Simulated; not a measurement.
# TiSi+ (doublet): correlated methods under varied settings, part 2 of 2

Gaussian basis; the settings change from run to run. The steps go on from the part before.

**6. Summary of results**

What follows sums up all 2 parts.

| quantity | value |
| --- | --- |
| runs | 3 |
| quickest | MP2 on UHF/def2-SVP, 22 s |
| slowest | CISD/6-31G, 4.3 min |

In words: Total energies in different bases, with other cores or another treatment of relativity can't be set against each other. CISD/6-31G took 12 times as long as MP2 on UHF/def2-SVP; the jobs differ in more than the method.

Time and hardware: 3 timed runs behind this (inputs of 2 atoms) needed 22 s to 4.3 min of wall time each, on one thread of Arm Neoverse V2. The hosts were shared, so the times are rough. The program was a development build.
